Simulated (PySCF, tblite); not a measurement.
# C10H12O: Lewis adducts

What do calculations give for the Lewis adducts of C10H12O (`CCCc1ccc(C=O)cc1`)?

Programs: tblite 0.8.0 and PySCF 2.14.0, with routines of our own; each step states its level. All values are computed. Atoms count from 0.

## (1) The system as given

23 atoms, charge 0, multiplicity 1; geometry from: start built from the parent or by distance geometry.

## (2) Geometry optimisation with GFN2-xTB

Job settings and geometry (Å):

```
{"job": {"kind": "relax", "xc": "GFN2-xTB", "basis": "xTB"}, "charge": 0, "multiplicity": 1}
C      3.797100    -0.070800     0.406100
C      2.308900     0.358600     0.321000
C      1.425700    -0.861300     0.105300
C     -0.046500    -0.433900     0.013500
C     -0.625000    -0.084300    -1.178400
C     -1.972300     0.308800    -1.261100
C     -2.727300     0.344600    -0.096100
C     -4.131400     0.762500    -0.152900
O     -4.854200     0.792500     0.830200
C     -2.171900    -0.021700     1.146000
C     -0.830400    -0.413200     1.192000
H      4.407000     0.803200     0.584600
H      3.938700    -0.772000     1.244200
H      4.106100    -0.536700    -0.533700
H      2.037300     0.866800     1.281300
H      2.186000     1.089400    -0.436800
H      1.543100    -1.590100     0.902100
H      1.685100    -1.371200    -0.834000
H     -0.029700    -0.090500    -2.092900
H     -2.380400     0.592700    -2.202300
H     -4.532600     1.035800    -1.151600
H     -2.762700     0.011200     2.049100
H     -0.380000    -0.666500     2.181500
```

On the command line:

```bash
> OMP_NUM_THREADS=1 python redox_run.py task.json out
```

This one command runs all jobs of the session in turn.

Standard output:

```text
step      E/eV     max force
  0    -858.95476    1.923
  1    -859.07497    1.411
  2    -859.10732    0.780
  3    -859.12340    0.338
  4    -859.13382    0.194
  5    -859.13865    0.119
  6    -859.14046    0.081
  7    -859.14170    0.064
  8    -859.14243    0.064
  9    -859.14289    0.049
 10    -859.14317    0.034
 11    -859.14344    0.045
 12    -859.14371    0.044
 13    -859.14395    0.034
 14    -859.14415    0.033
 15    -859.14435    0.036
 16    -859.14454    0.035
 17    -859.14468    0.025
 18    -859.14477    0.022
 19    -859.14483    0.020
 20    -859.14491    0.026
 21    -859.14499    0.021
 22    -859.14505    0.016
 23    -859.14510    0.016
 24    -859.14515    0.021
 25    -859.14519    0.022
 26    -859.14523    0.014
 27    -859.14526    0.009
```

Hardware: 1 thread of Arm Neoverse V1, shared host.

The steps of the relaxation:

| step | energy from step 0 (eV) | largest force (eV/Å) |
| --- | --- | --- |
| 0 | 0.0000 | 1.9230 |
| 1 | -0.1202 | 1.4114 |
| 2 | -0.1526 | 0.7797 |
| 3 | -0.1686 | 0.3382 |
| 4 | -0.1791 | 0.1943 |
| 5 | -0.1839 | 0.1188 |
| 6 | -0.1857 | 0.0814 |
| 7 | -0.1869 | 0.0636 |
| 8 | -0.1877 | 0.0643 |
| 9 | -0.1881 | 0.0487 |
| 10 | -0.1884 | 0.0339 |
| 11 | -0.1887 | 0.0447 |
| 12 | -0.1890 | 0.0438 |
| 13 | -0.1892 | 0.0342 |
| 14 | -0.1894 | 0.0334 |
| 15 | -0.1896 | 0.0360 |
| 16 | -0.1898 | 0.0353 |
| 17 | -0.1899 | 0.0249 |
| 18 | -0.1900 | 0.0218 |
| 19 | -0.1901 | 0.0201 |
| 20 | -0.1902 | 0.0258 |
| 21 | -0.1902 | 0.0212 |
| 22 | -0.1903 | 0.0164 |
| 23 | -0.1903 | 0.0159 |
| 24 | -0.1904 | 0.0210 |
| 25 | -0.1904 | 0.0219 |
| 26 | -0.1905 | 0.0145 |
| 27 | -0.1905 | 0.0094 |

Distances of close pairs at the start and the end, largest changes first:

```
   bond  before (Å)  after (Å)  change (Å)
  C2–C3       1.536      1.498      -0.037
C10–H22       1.116      1.081      -0.036
 C1–H15       1.060      1.092      +0.032
  C0–C1       1.551      1.523      -0.028
 C1–H14       1.120      1.092      -0.028
  C4–C5       1.406      1.380      -0.026
 C3–C10       1.416      1.392      -0.023
  C3–C4       1.370      1.392      +0.022
```

The final coordinates are the input of the step that follows.

## (3) Vibrational analysis with GFN2-xTB

Job settings and geometry (Å):

```
{"job": {"kind": "ir", "xc": "GFN2-xTB", "basis": "xTB"}, "charge": 0, "multiplicity": 1}
C      3.767681    -0.059415     0.411708
C      2.303187     0.352774     0.340043
C      1.396157    -0.861129     0.097758
C     -0.043812    -0.451406     0.034484
C     -0.621731    -0.079192    -1.176265
C     -1.942060     0.316421    -1.236320
C     -2.717652     0.350811    -0.077518
C     -4.124539     0.752245    -0.133017
O     -4.877016     0.805960     0.807381
C     -2.137267    -0.010143     1.140059
C     -0.817296    -0.404233     1.191290
H      4.401329     0.807216     0.583189
H      3.925721    -0.766065     1.223743
H      4.077328    -0.531796    -0.518121
H      2.011209     0.838122     1.273900
H      2.161499     1.074175    -0.467799
H      1.542923    -1.577651     0.908561
H      1.688845    -1.339713    -0.839162
H     -0.027137    -0.108929    -2.078316
H     -2.383241     0.596254    -2.182555
H     -4.471500     1.015249    -1.153724
H     -2.745689     0.022381     2.031424
H     -0.376442    -0.687966     2.136156
```

Standard output:

```text
mode    cm-1     km/mol
  1      32.9      0.65
  2      56.6      1.23
  3      76.7      0.16
  4     115.3      7.92
  5     182.9      4.82
  6     191.3      3.90
  7     233.1      0.01
  8     292.1      0.84
  9     327.7      0.79
 10     346.6      1.97
 11     371.3      0.38
 12     438.4      0.86
 13     510.7      4.22
 14     598.0      5.98
 15     621.4      7.01
 16     683.7      2.10
 17     777.6     25.00
 18     786.9      6.42
 19     809.1     21.86
 20     871.4      0.53
 21     876.1     17.00
 22     898.5      0.87
 23     917.3      0.01
 24     930.4      0.06
 25     931.2      0.19
 26     943.5      1.65
 27    1017.6      0.41
 28    1074.2      0.31
 29    1090.1      0.17
 30    1110.7     19.26
 31    1138.4      1.59
 32    1182.3     38.23
 33    1211.4      6.34
 34    1224.2      0.40
 35    1256.2     48.70
 36    1265.8     14.92
 37    1276.8      7.37
 38    1283.4     21.94
 39    1336.4      6.52
 40    1349.4     13.34
 41    1379.9     33.85
 42    1416.6      1.75
 43    1424.2      0.29
 44    1483.1      2.56
 45    1487.4      4.48
 46    1496.6      0.36
 47    1502.8      3.51
 48    1504.8      1.86
 49    1573.1      8.84
 50    1596.0    146.09
 51    1741.4    434.98
 52    2741.6    151.85
 53    2966.9      1.64
 54    2979.9     41.03
 55    2981.2     16.70
 56    2988.3     56.14
 57    3031.2     49.28
 58    3034.5     47.01
 59    3042.2     37.28
 60    3069.3     11.96
 61    3077.9     32.34
 62    3081.2     37.21
 63    3097.0     11.62
ZPE 498.449  H(298)-E 529.913  G(298)-E 403.238 kJ/mol  S 424.87 J/(mol K)
```

The strongest bands and the atoms that carry them (share of the mass-weighted mode):

```
cm⁻¹  km/mol                                   atoms
1256    48.7                        C6 21 %, C3 20 %
1596   146.1     C10 24 %, C5 21 %, C4 18 %, C9 17 %
1741   435.0                        C7 60 %, O8 38 %
2742   151.8                                H20 94 %
2980    41.0                      H17 55 %, H15 32 %
2988    56.1  H14 29 %, H15 26 %, H16 21 %, H17 18 %
3031    49.3                      H12 51 %, H13 39 %
3034    47.0                      H13 47 %, H12 35 %
```

## (4) Optimising the geometry at PBE0-D3(BJ)/ma-def2-SVP

Settings changed since step 3:

```diff
@@ -1,2 +1,2 @@
-{"job": {"kind": "ir", "xc": "GFN2-xTB", "basis": "xTB"}, "charge": 0, "multiplicity": 1}
+{"job": {"xc": "PBE0", "basis": "ma-def2-SVP", "d3": "d3bj", "grid": 1, "kind": "geom"}, "charge": 0, "multiplicity": 1}
 C      3.767681    -0.059415     0.411708
```

Standard output:

```text
step   0  E = -462.66842347  max force = 0.014690
step   1  E = -462.67061296  max force = 0.002632
step   2  E = -462.67064577  max force = 0.000119
step   3  E = -462.67064647  max force = 0.000280
optimisation converged
```

Wall time 3 min (1 thread of Arm Neoverse V1, shared host); peak memory 1.3 GiB.

Relaxation path:

```csv
step,energy from step 0 (eV),largest force component (eV/Å)
0,0.0000,0.7554
1,-0.0596,0.1353
2,-0.0605,0.0061
3,-0.0605,0.0144
```

Distances of close pairs at the start and the end, largest changes first:

```
   bond  before (Å)  after (Å)  change (Å)
 C0–H13       1.088      1.102      +0.014
 C0–H12       1.088      1.102      +0.014
 C5–H19       1.081      1.094      +0.013
 C0–H11       1.087      1.100      +0.013
C10–H22       1.081      1.094      +0.013
 C9–H21       1.080      1.093      +0.013
 C4–H18       1.081      1.093      +0.013
 C3–C10       1.392      1.405      +0.012
```

The final coordinates are the input of the step that follows.

| at the end point | value |
| --- | --- |
| point group (found at 0.08 Å tolerance) | C1 |
| rotational constants (GHz, main isotopes) | 3.744, 0.463, 0.433 |
| dipole moment (D) | 4.21 |

## (5) Single point (C₁₀H₁₂O): wB97X-D3(BJ)/ma-def2-SVP

Geometry: PBE0-D3(BJ)/ma-def2-SVP.

Job settings and geometry (Å):

```
{"job": {"kind": "sp", "xc": "wB97X", "basis": "ma-def2-SVP", "d3": "d3bj", "grid": 2}, "charge": 0, "multiplicity": 1}
C      3.788849    -0.055446     0.465390
C      2.322120     0.334823     0.378467
C      1.401168    -0.859764     0.114737
C     -0.046269    -0.467214     0.029096
C     -0.619356    -0.103304    -1.196009
C     -1.947491     0.305390    -1.265517
C     -2.731829     0.357470    -0.108371
C     -4.141662     0.783272    -0.197756
O     -4.905168     0.852486     0.735612
C     -2.167367    -0.003285     1.122890
C     -0.841698    -0.408880     1.185348
H      4.427715     0.821604     0.648802
H      3.966002    -0.772280     1.283062
H      4.133838    -0.528238    -0.468102
H      2.007274     0.830997     1.312143
H      2.176608     1.081310    -0.420733
H      1.534871    -1.604003     0.917322
H      1.706753    -1.352388    -0.823158
H     -0.014525    -0.146494    -2.105866
H     -2.388309     0.583548    -2.227554
H     -4.480740     1.051037    -1.231096
H     -2.792492     0.037963     2.018075
H     -0.406050    -0.694466     2.146926
```

Standard output:

```text
coarse grid: 19392 points
cycle   1  E = -463.2025958270  dE =  2.194e+00  |g| = 7.795e-01  |ddm| = 1.068e+01
cycle   2  E = -463.1051001043  dE =  9.750e-02  |g| = 1.142e+00  |ddm| = 9.600e+00
cycle   3  E = -463.3470948108  dE = -2.420e-01  |g| = 5.420e-02  |ddm| = 6.918e+00
cycle   4  E = -463.3481134728  dE = -1.019e-03  |g| = 3.463e-02  |ddm| = 6.464e-01
cycle   5  E = -463.3484417736  dE = -3.283e-04  |g| = 1.017e-02  |ddm| = 1.588e-01
cycle   6  E = -463.3484809045  dE = -3.913e-05  |g| = 3.644e-03  |ddm| = 8.248e-02
cycle   7  E = -463.3484880265  dE = -7.122e-06  |g| = 1.557e-03  |ddm| = 4.386e-02
final grid: 187752 points
cycle   8  E = -463.4129018229  dE = -2.657e-05  |g| = 6.238e-03  |ddm| = 1.565e-01
cycle   9  E = -463.4128979898  dE =  3.833e-06  |g| = 8.172e-03  |ddm| = 4.606e-02
cycle  10  E = -463.4129101890  dE = -1.220e-05  |g| = 5.773e-04  |ddm| = 3.084e-02
cycle  11  E = -463.4129102837  dE = -9.472e-08  |g| = 2.535e-04  |ddm| = 2.489e-03
cycle  12  E = -463.4129103130  dE = -2.925e-08  |g| = 9.729e-05  |ddm| = 2.447e-03
cycle  13  E = -463.4129103174  dE = -4.438e-09  |g| = 3.661e-05  |ddm| = 6.054e-04
converged SCF energy = -463.4129103174
```

Run time: 34 s. Hardware: 1 thread of Arm Neoverse V1, shared host; peak memory 1.3 GiB.

## (6) Optimising the geometry with GFN2-xTB

This step treats C₁₀H₁₃O−, `CCCc1ccc(C[O-])cc1`.

Job settings and geometry (Å):

```
{"job": {"kind": "relax", "xc": "GFN2-xTB", "basis": "xTB"}, "charge": -1, "multiplicity": 1}
C      3.805100    -0.061600     0.460100
C      2.311400     0.343500     0.355500
C      1.418600    -0.867400     0.117900
C     -0.048800    -0.452600     0.008500
C     -0.622600    -0.107100    -1.184700
C     -1.958500     0.303700    -1.274300
C     -2.731400     0.363300    -0.119400
C     -4.130200     0.792300    -0.192700
O     -4.896200     0.845600     0.734400
C     -2.176700    -0.006000     1.128200
C     -0.848600    -0.412800     1.178500
H      4.419300     0.814900     0.648700
H      3.954800    -0.769900     1.299700
H      4.141300    -0.530200    -0.477000
H      1.999800     0.847900     1.312700
H      2.170200     1.083200    -0.399700
H      1.536100    -1.597800     0.920300
H      1.703200    -1.363800    -0.826700
H     -0.016600    -0.140600    -2.097500
H     -2.379000     0.586400    -2.218700
H     -4.488300     1.063600    -1.226000
H     -2.795500     0.042800     2.017300
H     -0.394700    -0.679300     2.168800
H     -3.933400     1.834900    -0.030500
```

Standard output:

```text
step      E/eV     max force
  0    -875.67375   11.328
  1    -876.72187    5.329
  2    -877.16423    3.362
  3    -877.72260    1.283
  4    -877.78730    0.874
  5    -877.84551    0.456
  6    -877.86050    0.302
  7    -877.86568    0.295
  8    -877.87088    0.168
  9    -877.87380    0.151
 10    -877.87700    0.159
 11    -877.88088    0.191
 12    -877.88503    0.158
 13    -877.88799    0.095
 14    -877.88977    0.100
 15    -877.89110    0.100
 16    -877.89256    0.088
 17    -877.89434    0.101
 18    -877.89615    0.097
 19    -877.89764    0.083
 20    -877.89886    0.070
 21    -877.90002    0.091
 22    -877.90118    0.100
 23    -877.90223    0.075
 24    -877.90319    0.071
 25    -877.90413    0.076
 26    -877.90512    0.071
 27    -877.90615    0.077
 28    -877.90718    0.070
 29    -877.90821    0.072
 30    -877.90923    0.073
 31    -877.91017    0.064
 32    -877.91097    0.055
 33    -877.91170    0.057
 34    -877.91246    0.066
 35    -877.91339    0.071
 36    -877.91454    0.077
 37    -877.91573    0.080
 38    -877.91669    0.061
 39    -877.91734    0.069
 40    -877.91781    0.056
 41    -877.91825    0.041
 42    -877.91871    0.048
 43    -877.91917    0.048
 44    -877.91966    0.061
 45    -877.92016    0.063
 46    -877.92076    0.063
 47    -877.92148    0.061
 48    -877.92279    0.065
 49    -877.92361    0.064
 50    -877.92509    0.079
 51    -877.92614    0.083
 52    -877.92687    0.107
 53    -877.92754    0.074
 54    -877.92818    0.060
 55    -877.92908    0.048
 56    -877.92933    0.039
 57    -877.92973    0.032
 58    -877.92997    0.034
 59    -877.93022    0.030
 60    -877.93037    0.029
 61    -877.93049    0.030
 62    -877.93061    0.027
 63    -877.93076    0.032
 64    -877.93091    0.019
 65    -877.93101    0.017
 66    -877.93107    0.019
 67    -877.93111    0.019
 68    -877.93117    0.023
 69    -877.93122    0.015
 70    -877.93127    0.013
 71    -877.93131    0.012
 72    -877.93134    0.009
```

Hardware: 1 thread of Arm Neoverse V1, shared host.

Step by step: (not every step is listed)

| step | energy from step 0 (eV) | largest force (eV/Å) |
| --- | --- | --- |
| 0 | 0.0000 | 11.3278 |
| 1 | -1.0481 | 5.3290 |
| 2 | -1.4905 | 3.3617 |
| 3 | -2.0489 | 1.2828 |
| 4 | -2.1135 | 0.8741 |
| 5 | -2.1718 | 0.4560 |
| 6 | -2.1867 | 0.3022 |
| 7 | -2.1919 | 0.2951 |
| 8 | -2.1971 | 0.1682 |
| 13 | -2.2142 | 0.0945 |
| 18 | -2.2224 | 0.0966 |
| 23 | -2.2285 | 0.0746 |
| 28 | -2.2334 | 0.0705 |
| 33 | -2.2379 | 0.0565 |
| 38 | -2.2429 | 0.0605 |
| 43 | -2.2454 | 0.0480 |
| 48 | -2.2490 | 0.0654 |
| 53 | -2.2538 | 0.0737 |
| 58 | -2.2562 | 0.0340 |
| 63 | -2.2570 | 0.0318 |
| 67 | -2.2574 | 0.0195 |
| 68 | -2.2574 | 0.0227 |
| 69 | -2.2575 | 0.0153 |
| 70 | -2.2575 | 0.0130 |
| 71 | -2.2576 | 0.0124 |
| 72 | -2.2576 | 0.0093 |

Close pairs (by a distance rule), those that changed most:

```csv
bond,before (Å),after (Å),change (Å)
C7–O8,1.204,1.296,+0.092
C7–H23,1.073,1.154,+0.081
C6–C7,1.465,1.541,+0.076
C10–H22,1.121,1.086,-0.036
C1–H14,1.126,1.092,-0.034
C3–C10,1.418,1.389,-0.029
C7–H20,1.127,1.154,+0.027
C0–C1,1.551,1.524,-0.027
```

The end geometry stands in the next job.

(Part 1 of 3 ends here.)
